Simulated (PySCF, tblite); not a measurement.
# C4H10BrFSi2: geometry, infrared bands and NMR shifts

Aim: predict the infrared bands and NMR shifts of C4H10BrFSi2 (`C=C(C)[Si@@](F)(Br)C[SiH3]`).

Programs: tblite 0.8.0 and PySCF 2.14.0, with density-fitted response routines of our own. Each step states its level of theory. These are calculated values for one molecule in the gas phase, unless marked as measured. Atoms count from 0, in the outputs and in this text.

## Step 1: The molecule as given

18 atoms, charge 0, multiplicity 1; geometry from: force field or distance geometry start.

Bonds of the start (Å): C0–C1 1.34, C1–C2 1.48, C1–Si3 1.82, Si3–F4 1.69, Si3–Br5 2.26, Si3–C6 1.88, C6–Si7 1.89, C0–H8 1.09, C0–H9 1.10, C2–H10 1.12, C2–H11 1.10, C2–H12 1.12, C6–H13 1.12, C6–H14 1.10, Si7–H15 1.45, Si7–H16 1.46, Si7–H17 1.44.

## Step 2: Relaxing the molecule with GFN2-xTB

Job settings and geometry (Å):

```
{"job": {"kind": "relax", "xc": "GFN2-xTB", "basis": "xTB"}, "charge": 0, "multiplicity": 1}
C     -2.019000     1.477600    -0.128800
C     -1.573100     0.257800    -0.445300
C     -2.467400    -0.923400    -0.378500
Si     0.174300     0.054800    -0.925800
F      0.354300    -1.116300    -2.133600
Br     1.025900     1.999800    -1.707200
C      1.296600    -0.457000     0.486800
Si     3.045000    -0.078700    -0.117400
H     -1.376600     2.353800    -0.158400
H     -3.075000     1.542100     0.155400
H     -3.128800    -0.782800     0.511700
H     -1.904700    -1.867300    -0.330100
H     -3.073600    -0.894500    -1.325400
H      1.227800    -1.553600     0.698500
H      1.098600     0.078100     1.432400
H      3.970800    -0.627200     0.857700
H      3.218700    -0.788000    -1.381900
H      3.197600     1.331300    -0.386500
```

Launch:

```
$ OMP_NUM_THREADS=1 python probes_run.py task.json out
```

This one command runs all jobs of the session in turn.

What it wrote:

```text
step      E/eV     max force
  0    -707.06327    1.889
  1    -707.21793    0.876
  2    -707.29244    0.969
  3    -707.34087    0.822
  4    -707.41495    0.682
  5    -707.43869    0.503
  6    -707.47976    0.537
  7    -707.50639    0.447
  8    -707.52177    0.279
  9    -707.53222    0.212
 10    -707.54387    0.281
 11    -707.55441    0.284
 12    -707.56155    0.160
 13    -707.56548    0.138
 14    -707.56895    0.138
 15    -707.57390    0.199
 16    -707.58002    0.199
 17    -707.58584    0.170
 18    -707.59009    0.125
 19    -707.59318    0.129
 20    -707.59577    0.119
 21    -707.59791    0.147
 22    -707.59977    0.132
 23    -707.60159    0.110
 24    -707.60326    0.098
 25    -707.60449    0.096
 26    -707.60538    0.090
 27    -707.60627    0.073
 28    -707.60726    0.073
 29    -707.60808    0.054
 30    -707.60852    0.048
 31    -707.60878    0.048
 32    -707.60906    0.044
 33    -707.60944    0.043
 34    -707.60983    0.047
 35    -707.61015    0.042
 36    -707.61047    0.047
 37    -707.61097    0.075
 38    -707.61182    0.112
 39    -707.61308    0.129
 40    -707.61460    0.106
 41    -707.61631    0.093
 42    -707.61835    0.099
 43    -707.62092    0.118
 44    -707.62358    0.128
 45    -707.62531    0.100
 46    -707.62503    0.197
 47    -707.62715    0.075
 48    -707.62791    0.060
 49    -707.62972    0.078
 50    -707.63064    0.071
 51    -707.63163    0.072
 52    -707.63248    0.078
 53    -707.63345    0.073
 54    -707.63414    0.112
 55    -707.63488    0.048
 56    -707.63537    0.040
 57    -707.63576    0.044
 58    -707.63624    0.051
 59    -707.63699    0.056
 60    -707.63768    0.054
 61    -707.63820    0.054
 62    -707.63863    0.055
 63    -707.63918    0.067
 64    -707.63985    0.066
 65    -707.64044    0.070
 66    -707.64071    0.072
 67    -707.64124    0.047
 68    -707.64172    0.041
 69    -707.64267    0.056
 70    -707.64352    0.070
 71    -707.64457    0.069
 72    -707.64533    0.084
 73    -707.64676    0.078
 74    -707.64799    0.069
 75    -707.64923    0.079
 76    -707.65003    0.059
 77    -707.65067    0.059
 78    -707.65124    0.047
 79    -707.65184    0.058
 80    -707.65232    0.055
 81    -707.65268    0.061
 82    -707.65290    0.039
 83    -707.65304    0.024
 84    -707.65315    0.024
 85    -707.65329    0.020
 86    -707.65340    0.023
 87    -707.65354    0.026
 88    -707.65372    0.032
 89    -707.65393    0.037
 90    -707.65409    0.037
 91    -707.65423    0.035
 92    -707.65436    0.026
 93    -707.65449    0.024
 94    -707.65459    0.024
 95    -707.65466    0.027
 96    -707.65474    0.024
 97    -707.65484    0.026
 98    -707.65498    0.024
 99    -707.65505    0.023
100    -707.65513    0.022
101    -707.65521    0.021
102    -707.65533    0.028
103    -707.65550    0.031
104    -707.65567    0.027
105    -707.65581    0.025
106    -707.65591    0.027
107    -707.65603    0.035
108    -707.65618    0.043
109    -707.65639    0.048
110    -707.65664    0.048
111    -707.65695    0.045
112    -707.65728    0.042
113    -707.65758    0.045
114    -707.65788    0.035
115    -707.65819    0.040
116    -707.65848    0.048
117    -707.65869    0.086
118    -707.65909    0.057
119    -707.65947    0.042
120    -707.66019    0.051
121    -707.66093    0.082
122    -707.66215    0.108
123    -707.66293    0.077
124    -707.66303    0.083
125    -707.66358    0.035
126    -707.66370    0.021
127    -707.66386    0.021
128    -707.66396    0.019
129    -707.66405    0.021
130    -707.66415    0.017
131    -707.66426    0.018
132    -707.66440    0.024
133    -707.66452    0.025
134    -707.66460    0.023
135    -707.66465    0.014
136    -707.66467    0.007
```

Along the way: (not every step is listed)

```
step  energy from step 0 (eV)  largest force (eV/Å)
   0                   0.0000                1.8888
   1                  -0.1547                0.8759
   2                  -0.2292                0.9686
   3                  -0.2776                0.8220
   4                  -0.3517                0.6816
   5                  -0.3754                0.5035
   6                  -0.4165                0.5370
   7                  -0.4431                0.4473
   8                  -0.4585                0.2787
  20                  -0.5325                0.1191
  32                  -0.5458                0.0444
  44                  -0.5603                0.1275
  56                  -0.5721                0.0403
  68                  -0.5784                0.0406
  80                  -0.5891                0.0548
  92                  -0.5911                0.0263
 104                  -0.5924                0.0269
 116                  -0.5952                0.0483
 128                  -0.6007                0.0193
 131                  -0.6010                0.0175
 132                  -0.6011                0.0236
 133                  -0.6013                0.0251
 134                  -0.6013                0.0225
 135                  -0.6014                0.0139
 136                  -0.6014                0.0073
```

Distances of close pairs at the start and the end, largest changes first:

```
   bond  before (Å)  after (Å)  change (Å)
 Si3–F4       1.692      1.617      -0.075
 C1–Si3       1.824      1.882      +0.059
Si3–Br5       2.262      2.214      -0.048
 C2–H12       1.125      1.089      -0.035
 C2–H10       1.118      1.088      -0.030
 C6–H13       1.119      1.090      -0.029
 C6–Si7       1.888      1.914      +0.025
Si7–H17       1.444      1.461      +0.018
```

The end geometry stands in the next job.

## Step 3: Vibrational analysis with GFN2-xTB

Job settings and geometry (Å):

```
{"job": {"kind": "ir", "xc": "GFN2-xTB", "basis": "xTB"}, "charge": 0, "multiplicity": 1}
C     -2.370167     1.471673    -0.154977
C     -1.666554     0.373858    -0.398296
C     -2.280384    -0.991506    -0.312959
Si     0.157884     0.412919    -0.860011
F      0.322647    -0.443969    -2.221112
Br     0.747430     2.461338    -1.459971
C      1.373494    -0.263327     0.409722
Si     3.166535    -0.464909    -0.227669
H     -1.941596     2.458520    -0.215451
H     -3.415863     1.426688     0.107610
H     -3.346551    -0.928338    -0.107375
H     -1.806424    -1.571872     0.478748
H     -2.133918    -1.528169    -1.249511
H      1.016005    -1.232674     0.757957
H      1.381435     0.388800     1.283454
H      3.933239    -1.084107     0.855007
H      3.150357    -1.332323    -1.404421
H      3.703672     0.853716    -0.557164
```

What it wrote:

```text
mode    cm-1     km/mol
  1      26.1      0.08
  2      33.6      0.19
  3      75.2      0.49
  4      99.0      3.09
  5     102.9      1.46
  6     138.3      4.84
  7     146.1      5.22
  8     157.5      2.56
  9     175.3     18.28
 10     220.3     18.69
 11     266.7      6.92
 12     385.0     13.57
 13     405.9     44.61
 14     435.2     34.66
 15     496.8     14.22
 16     530.3      8.20
 17     656.4     58.35
 18     676.6      2.11
 19     697.9     53.77
 20     700.7    109.35
 21     771.0     49.88
 22     776.9    218.11
 23     788.8    613.99
 24     793.0    224.92
 25     843.6    137.22
 26     922.8     29.02
 27     969.4     14.55
 28    1015.4     19.12
 29    1018.1      3.15
 30    1042.4      0.59
 31    1140.9    130.66
 32    1222.4      8.31
 33    1403.1      4.86
 34    1426.2      8.29
 35    1449.0      3.50
 36    1481.2      8.00
 37    1486.3      5.36
 38    1684.6      4.34
 39    2267.2    363.47
 40    2287.0    223.88
 41    2293.1    290.79
 42    2971.4     35.77
 43    2984.0      4.40
 44    2995.7     26.53
 45    3015.0     14.53
 46    3032.5     29.28
 47    3082.8     32.50
 48    3113.3     43.99
```

The strongest bands and the atoms that carry them (share of the mass-weighted mode):

```
cm⁻¹  km/mol                                   atoms
 777   218.1            H16 47 %, H15 33 %, H17 14 %
 789   614.0  H15 25 %, H16 24 %, H17 18 %, Si7 15 %
 793   224.9   F4 28 %, Si3 25 %, H17 17 %, H15 11 %
 844   137.2              C6 33 %, Si3 31 %, F4 11 %
1141   130.7             H13 37 %, H14 34 %, C6 27 %
2267   363.5                                H15 97 %
2287   223.9                                H16 94 %
2293   290.8                                H17 94 %
```

## Step 4: Nuclear shieldings: PBE0/pcSseg-1

The job, as its differences from that of step 3:

```diff
@@ -1,2 +1,2 @@
-{"job": {"kind": "ir", "xc": "GFN2-xTB", "basis": "xTB"}, "charge": 0, "multiplicity": 1}
+{"job": {"kind": "nmr", "xc": "PBE0", "basis": "pcSseg-1"}, "charge": 0, "multiplicity": 1}
 C     -2.370167     1.471673    -0.154977
```

Method: GIAO PBE0/pcSseg-1 NMR shielding, non-relativistic, gas phase.

What it wrote:

```text
coarse grid: 70896 points
cycle   1  E = -3410.2883235090  dE = -6.022e-01  |g| = 9.384e-01  |ddm| = 3.926e+00
cycle   2  E = -3410.2367689244  dE =  5.155e-02  |g| = 9.599e-01  |ddm| = 1.215e+00
cycle   3  E = -3410.3762510901  dE = -1.395e-01  |g| = 2.264e-01  |ddm| = 8.416e-01
cycle   4  E = -3410.3829604381  dE = -6.709e-03  |g| = 5.567e-02  |ddm| = 1.723e-01
cycle   5  E = -3410.3835440867  dE = -5.836e-04  |g| = 1.304e-02  |ddm| = 5.305e-02
cycle   6  E = -3410.3835826233  dE = -3.854e-05  |g| = 3.972e-03  |ddm| = 1.535e-02
cycle   7  E = -3410.3835864764  dE = -3.853e-06  |g| = 1.373e-03  |ddm| = 4.730e-03
final grid: 147088 points
cycle   8  E = -3410.3835873036  dE =  8.343e-07  |g| = 2.317e-03  |ddm| = 3.505e-03
cycle   9  E = -3410.3835842914  dE =  3.012e-06  |g| = 4.114e-03  |ddm| = 5.280e-03
cycle  10  E = -3410.3835886688  dE = -4.377e-06  |g| = 2.050e-04  |ddm| = 3.429e-03
cycle  11  E = -3410.3835886790  dE = -1.021e-08  |g| = 2.895e-05  |ddm| = 2.005e-04
cycle  12  E = -3410.3835886792  dE = -1.082e-10  |g| = 7.572e-06  |ddm| = 2.384e-05
converged SCF energy = -3410.3835886792

GIAO shielding tensors (ppm)
atom      isotropic    diamagn.    paramagn.     s11        s22        s33       span
  0 C       47.494     251.992    -204.497    -65.025     57.182    150.326    215.351
  1 C       36.107     265.941    -229.834    -72.507     16.420    164.407    236.914
  2 C      163.148     246.736     -83.588    150.449    152.065    186.929     36.480
  3 Si     319.393     879.757    -560.364    303.473    314.983    339.723     36.250
  4 F      320.801     470.721    -149.921    286.930    321.413    354.059     67.130
  5 Br    2582.031    3127.701    -545.670   2268.943   2610.476   2866.673    597.731
  6 C      187.223     262.973     -75.750    172.833    188.802    200.033     27.199
  7 Si     425.384     878.784    -453.399    406.399    411.514    458.241     51.842
  8 H       25.663      31.998      -6.335     22.042     23.789     31.156      9.114
  9 H       25.526      30.289      -4.762     22.961     24.716     28.902      5.941
 10 H       29.702      29.525       0.177     25.551     28.021     35.535      9.983
 11 H       29.712      31.164      -1.453     24.875     29.480     34.780      9.905
 12 H       29.402      29.140       0.262     24.609     29.269     34.328      9.719
 13 H       31.271      35.093      -3.821     25.228     29.792     38.794     13.567
 14 H       31.691      34.220      -2.529     27.382     29.478     38.211     10.828
 15 H       27.658      27.741      -0.083     23.787     25.140     34.048     10.261
 16 H       27.531      28.065      -0.534     23.544     26.470     32.579      9.035
 17 H       27.432      28.152      -0.720     22.694     28.008     31.594      8.900
```

Run time: 91 s. Hardware: 1 thread of Arm Neoverse N1, shared host; peak memory 1.1 GiB.

The references, computed at this level on geometries of the same kind, shield at (ppm): ¹H TMS 31.72, ¹³C TMS 186.9, ²⁹Si TMS 349.2, ¹⁹F CFCl3 170.9, ⁷⁹Br HBr 2622. Their shielding less the atom's gives the shift. The references are single molecules in the gas phase, so shifts against H2O, NH3, PH3, H3PO4 or CFCl3 are not on the usual liquid scales and can be off by tens of ppm. Atoms listed in one row are averaged.

```
        atoms                            environment  σ (ppm)  δ (ppm)  δ scaled to CDCl3
           C1        fully substituted alkene carbon     36.1    150.8              145.3
           C0                   terminal =CH2 carbon     47.5    139.4              134.2
           C2                  allylic methyl carbon    163.1     23.8               21.3
           C6                 sp3 CH2 bonded to 2 Si    187.2     -0.3               -2.2
           H9     hydrogen on a terminal =CH2 carbon    25.53     6.19               5.94
           H8     hydrogen on a terminal =CH2 carbon    25.66     6.05               5.81
H15, H16, H17      hydrogen on a silicon bonded to C    27.54     4.18                  –
H10, H11, H12   hydrogen on an allylic methyl carbon    29.61     2.11               2.10
          H13  hydrogen on an sp3 CH2 bonded to 2 Si    31.27     0.45               0.53
          H14  hydrogen on an sp3 CH2 bonded to 2 Si    31.69     0.03               0.13
          Si3           silicon bonded to 2 C, Br, F    319.4     29.8                  –
          Si7               silicon bonded to C, 3 H    425.4    -76.2                  –
           F4                  fluorine bonded to Si    320.8   -149.9                  –
          Br5                   bromine bonded to Si     2582       40                  –
```

The scaled column applies a straight-line fit of computed shieldings to shifts measured in CDCl3, with any fitted terms for Cl, Br or S neighbours, and one for carbons that bear F (root-mean-square error 0.16 ppm for H, 1.9 ppm for C).

The run also stored atomic charges by several schemes (e):

```
atoms  Mulliken    IAO  Hirshfeld  ESP fit
   C0     -0.07  -0.28      -0.09    -0.49
   C1     -0.63  -0.27      -0.09     0.17
   C2     -0.20  -0.42      -0.12    -0.44
  Si3      1.32   1.25       0.43     0.30
   F4     -0.41  -0.53      -0.20    -0.23
  Br5     -0.39  -0.26      -0.09    -0.12
   C6     -0.89  -0.85      -0.25    -0.40
  Si7      0.49   0.61       0.31     0.42
```

Mayer bond orders: C0–C1 1.98, C1–C2 1.04, C1–Si3 0.84, Si3–F4 0.95, Si3–Br5 0.90, Si3–C6 0.93, C6–Si7 0.89.

## Step 5: What came out

| quantity | value |
| --- | --- |
| strongest single infrared mode (GFN2-xTB) | 789 cm⁻¹, 614 km/mol |
| zero-point energy (GFN2-xTB) | 78.2 kcal/mol |
| ¹³C shifts against TMS (PBE0/pcSseg-1) | 150.8, 139.4, 23.8, -0.3 ppm |
| ¹H shifts against TMS (PBE0/pcSseg-1, means over atoms taken as alike) | 6.19, 6.05, 4.18, 2.11, 0.45, 0.03 ppm |
| ²⁹Si shifts against TMS (PBE0/pcSseg-1) | 29.8, -76.2 ppm |
| ¹⁹F shifts against CFCl3 (PBE0/pcSseg-1) | -149.9 ppm |
| ⁷⁹Br shifts against HBr (PBE0/pcSseg-1) | 40 ppm |

**Reading.** Over 136 steps the energy fell by 0.601 eV; of the close pairs, Si3–F4 changed most, 1.692 to 1.617 Å. All 48 modes are real, so the xTB geometry is a minimum. The strongest single mode, at 789 cm⁻¹, is spread over several atoms, H15, H16, H17, Si7 among them. GFN2-xTB is a fitted tight-binding method: band positions and strengths are rough. Its intensities can rank the bands wrongly. At PBE0/pcSseg-1: Shielding is most anisotropic at Br5 (span 598 ppm, paramagnetic term -546 ppm). Spin-orbit coupling is left out, which matters for shieldings and couplings at and beside the heavy atoms.
